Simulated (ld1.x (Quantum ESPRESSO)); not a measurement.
# Eu: generating and testing a TM potential

Aim: build the potential from the settings below, then test how well it stands in for the atom: other configurations, scattering, ghost states and the plane-wave cutoff that it needs.

Program: ld1.x (Quantum ESPRESSO) 7.5. Reference atom: PBE, scalar-relativistic, spherical and spin-unpolarised. All values are calculated.

**1. The atom and the settings**

Typed settings, in words:

```json
{
  "element": "europium (Eu, Z = 63)",
  "type": "norm-conserving Troullier–Martins (Kleinman–Bylander form)",
  "frozen core": "[Xe]",
  "valence charge": "9",
  "reference configuration": "4f6.5 5d0.5 6s2 6p0",
  "partial waves": "6s (bound): rc 3.70 bohr; 6p (bound, empty): rc 4.20 bohr; 5d (bound): rc 2.50 bohr; 4f (bound): rc 1.25 bohr",
  "local potential": "all-electron potential smoothed inside 1.85 bohr (lloc = -1)",
  "core correction": "Bessel-smoothed model core inside 0.80 bohr"
}
```

**2. Generation**

Eu.in

```
 &input
   title='Eu', zed=63., rel=1, dft='PBE', iswitch=3,
   config='[Xe] 4f6.5 5d0.5 6s2 6p0',
   nld=4, rlderiv=4.55, eminld=-2.0, emaxld=5.0, deld=0.02
 /
 &inputp
   pseudotype=2, tm=.true., lloc=-1, rcloc=1.85,
   nlcc=.true., new_core_ps=.true., rcore=0.80,
   file_pseudopw='Eu.UPF', file_wfcaegen='ae.wfc', file_wfcncgen='nc.wfc', file_beta='beta', file_chi='chi'
 /
4
6S  1  0   2.00   0.00  3.70  3.70  0.0
6P  2  1   0.00   0.00  4.20  4.20  0.0
5D  3  2   0.50   0.00  2.50  2.50  0.0
4F  4  3   6.50   0.00  1.25  1.25  0.0
 &test
   configts(1)='4f6.5 5d0.5 6s2 6p0'
 /
```

Run with:

```
$ ld1.x < Eu.in > Eu.out
```

The output, Eu.out (without the banner and most projector matrices):

```text
     Program LD1 v.7.5
     --------------------------- All-electron run ----------------------------

     Eu
     scalar relativistic calculation

     atomic number is 63.00
     dft =PBE   lsd =0 sic =0 latt =0  beta=0.20 tr2=1.0E-14
     Exchange-correlation= PBE
                           (   1   4   3   4   0   0   0)
     mesh =1261 r(mesh) = 100.16965 a.u. xmin = -7.00 dx = 0.01250
     1 Ry =  13.60569312 eV, c = 137.03599908

     n l     nl                  e(Ry)          e(Ha)          e(eV)
     1 0     1S 1( 2.00)     -3555.4554     -1777.7277    -48374.4354
     2 0     2S 1( 2.00)      -584.0479      -292.0240     -7946.3765
     2 1     2P 1( 6.00)      -520.3528      -260.1764     -7079.7610
     3 0     3S 1( 2.00)      -128.7343       -64.3671     -1751.5192
     3 1     3P 1( 6.00)      -108.9156       -54.4578     -1481.8723
     4 0     4S 1( 2.00)       -25.7558       -12.8779      -350.4249
     4 1     4P 1( 6.00)       -19.2329        -9.6165      -261.6776
     3 2     3D 1(10.00)       -82.4330       -41.2165     -1121.5581
     5 0     5S 1( 2.00)        -3.4137        -1.7068       -46.4457
     5 1     5P 1( 6.00)        -1.8536        -0.9268       -25.2200
     4 2     4D 1(10.00)       -10.1475        -5.0737      -138.0636
     4 3     4F 1( 6.50)        -0.3984        -0.1992        -5.4206
     5 2     5D 1( 0.50)        -0.1548        -0.0774        -2.1059
     6 0     6S 1( 2.00)        -0.2844        -0.1422        -3.8690
     6 1     6P 1( 0.00)        -0.0944        -0.0472        -1.2841

     final scf error:  8.5E-15 reached in  37 iterations

     Etot =  -21688.051808 Ry,  -10844.025904 Ha, -295080.977339 eV

     Ekin =   23237.188080 Ry,   11618.594040 Ha,  316158.050063 eV
     Encl =  -52852.079745 Ry,  -26426.039872 Ha, -719089.177918 eV
     Eh   =    8410.506874 Ry,    4205.253437 Ha,  114430.775540 eV
     Exc  =    -483.667018 Ry,    -241.833509 Ha,   -6580.625024 eV

     normalization and overlap integrals

     s(1S/1S) =  1.000000  <r> =   0.0223  <r2> =    0.0007  r(max) =   0.0142
     s(2S/2S) =  1.000000  <r> =   0.0951  <r2> =    0.0107  r(max) =   0.0806
     s(2P/2P) =  1.000000  <r> =   0.0839  <r2> =    0.0086  r(max) =   0.0652
     s(3S/3S) =  1.000000  <r> =   0.2495  <r2> =    0.0711  r(max) =   0.2275
     s(3P/3P) =  1.000000  <r> =   0.2480  <r2> =    0.0713  r(max) =   0.2247
     s(4S/4S) =  1.000000  <r> =   0.5657  <r2> =    0.3611  r(max) =   0.5256
     s(4P/4P) =  1.000000  <r> =   0.5989  <r2> =    0.4078  r(max) =   0.5526
     s(3D/3D) =  1.000000  <r> =   0.2260  <r2> =    0.0600  r(max) =   0.1839
     s(5S/5S) =  1.000000  <r> =   1.3704  <r2> =    2.1132  r(max) =   1.2298
     s(5P/5P) =  1.000000  <r> =   1.6098  <r2> =    2.9480  r(max) =   1.3936
     s(4D/4D) =  1.000000  <r> =   0.6528  <r2> =    0.4945  r(max) =   0.5737
     s(4F/4F) =  1.000000  <r> =   0.9302  <r2> =    1.1708  r(max) =   0.5882
     s(5D/5D) =  1.000000  <r> =   3.0699  <r2> =   11.7970  r(max) =   2.0531
     s(6S/6S) =  1.000000  <r> =   4.1459  <r2> =   19.5426  r(max) =   3.5144
     s(6P/6P) =  1.000000  <r> =   5.8351  <r2> =   39.2733  r(max) =   4.7439

     ------------------------ End of All-electron run ------------------------

     --------------------- Generating NC pseudopotential ---------------------

      Generating local potential from pseudized AE potential:
      Matching radius rcloc =   1.8500

      Local pseudo, rcloc= 1.835 Estimated cut-off energy=     7.44 Ry

      Computing core charge for nlcc:

       r > 0.80 : true rho core
      Core charge pseudized with two Bessel functions
      Integrated core pseudo-charge :  34.71

      Wfc   6S  rcut= 3.695  Using Troullier-Martins method

      Wfc   6P  rcut= 4.187  Using Troullier-Martins method

      Wfc   5D  rcut= 2.477  Using Troullier-Martins method

      Wfc   4F  rcut= 1.261  Using Troullier-Martins method

     ------------------- End of pseudopotential generation -------------------

     [... the all-electron block is printed once more ...]


     Computing logarithmic derivative in   4.54094
     Computing logarithmic derivative in   4.54094
     Computing the partial wave expansion
     R is outside the sphere for l=    0 j= 0.00
     R is outside the sphere for l=    1 j= 0.00
     R is outside the sphere for l=    2 j= 0.00
     R is outside the sphere for l=    3 j= 0.00

     ---------------------- Testing the pseudopotential ----------------------

     Eu
     scalar relativistic calculation

     atomic number is 63.00   valence charge is  9.00
     dft =PBE   lsd =0 sic =0 latt =0  beta=0.20 tr2=1.0E-14
     mesh =1261 r(mesh) = 100.16965 xmin = -7.00 dx = 0.01250

     n l     nl             e AE (Ry)        e PS (Ry)    De AE-PS (Ry)
     4 3     4F   1( 6.50)       -0.39840       -0.39839       -0.00001
     3 2     5D   1( 0.50)       -0.15478       -0.15478       -0.00000
     1 0     6S   1( 2.00)       -0.28437       -0.28437        0.00000
     2 1     6P   1( 0.00)       -0.09438       -0.09438        0.00000

     eps = 8.9E-15  iter =  7

     Etot =  -21688.051808 Ry,  -10844.025904 Ha, -295080.977339 eV
     Etotps =  -163.312257 Ry,     -81.656129 Ha,   -2221.976453 eV

     Ekin =     180.627114 Ry,      90.313557 Ha,    2457.557083 eV
     Encl =    -150.835524 Ry,     -75.417762 Ha,   -2052.221846 eV
     Ehrt =      52.303052 Ry,      26.151526 Ha,     711.619269 eV
     Ecxc =    -129.654748 Ry,     -64.827374 Ha,   -1764.042715 eV
     (Ecc =    -108.648594 Ry,     -54.324297 Ha,   -1478.239431 eV)
     Epseu=    -115.752151 Ry,     -57.876075 Ha,   -1574.888243 eV

     ---------------------- End of pseudopotential test ----------------------
```

Run time: 2.2 s. Hardware: 1 thread of Neoverse-V1, shared host. This counts the later configuration tests of the new file too.

All-electron and pseudo partial waves u(r) = r·R(r), from the program's wave files:

```csv
r (bohr),6s AE,6s PS,6p AE,6p PS
0.210,-0.0969,0.0136,-0.0628,0.0013
0.420,0.1533,0.0281,0.0999,0.0053
0.630,0.0251,0.0448,0.0469,0.0121
0.840,-0.1770,0.0647,-0.0828,0.0217
1.050,-0.2546,0.0891,-0.1653,0.0343
1.260,-0.2156,0.1194,-0.1846,0.0501
1.470,-0.1106,0.1568,-0.1570,0.0694
1.680,0.0186,0.2019,-0.1019,0.0922
1.890,0.1461,0.2543,-0.0338,0.1186
2.100,0.2589,0.3122,0.0375,0.1486
2.310,0.3521,0.3718,0.1066,0.1817
2.520,0.4249,0.4286,0.1705,0.2173
2.730,0.4790,0.4776,0.2278,0.2544
2.940,0.5167,0.5152,0.2782,0.2917
3.150,0.5406,0.5401,0.3217,0.3275
3.360,0.5529,0.5529,0.3585,0.3605
3.570,0.5556,0.5556,0.3888,0.3893
3.780,0.5503,0.5503,0.4130,0.4130
3.990,0.5385,0.5385,0.4314,0.4314
4.200,0.5216,0.5216,0.4446,0.4446
4.410,0.5009,0.5009,0.4529,0.4529
4.620,0.4773,0.4773,0.4570,0.4570
4.830,0.4519,0.4519,0.4574,0.4574
5.040,0.4254,0.4254,0.4546,0.4546
5.250,0.3984,0.3984,0.4491,0.4491
5.460,0.3716,0.3716,0.4414,0.4414
```

(Continued in part 2 of 2.)
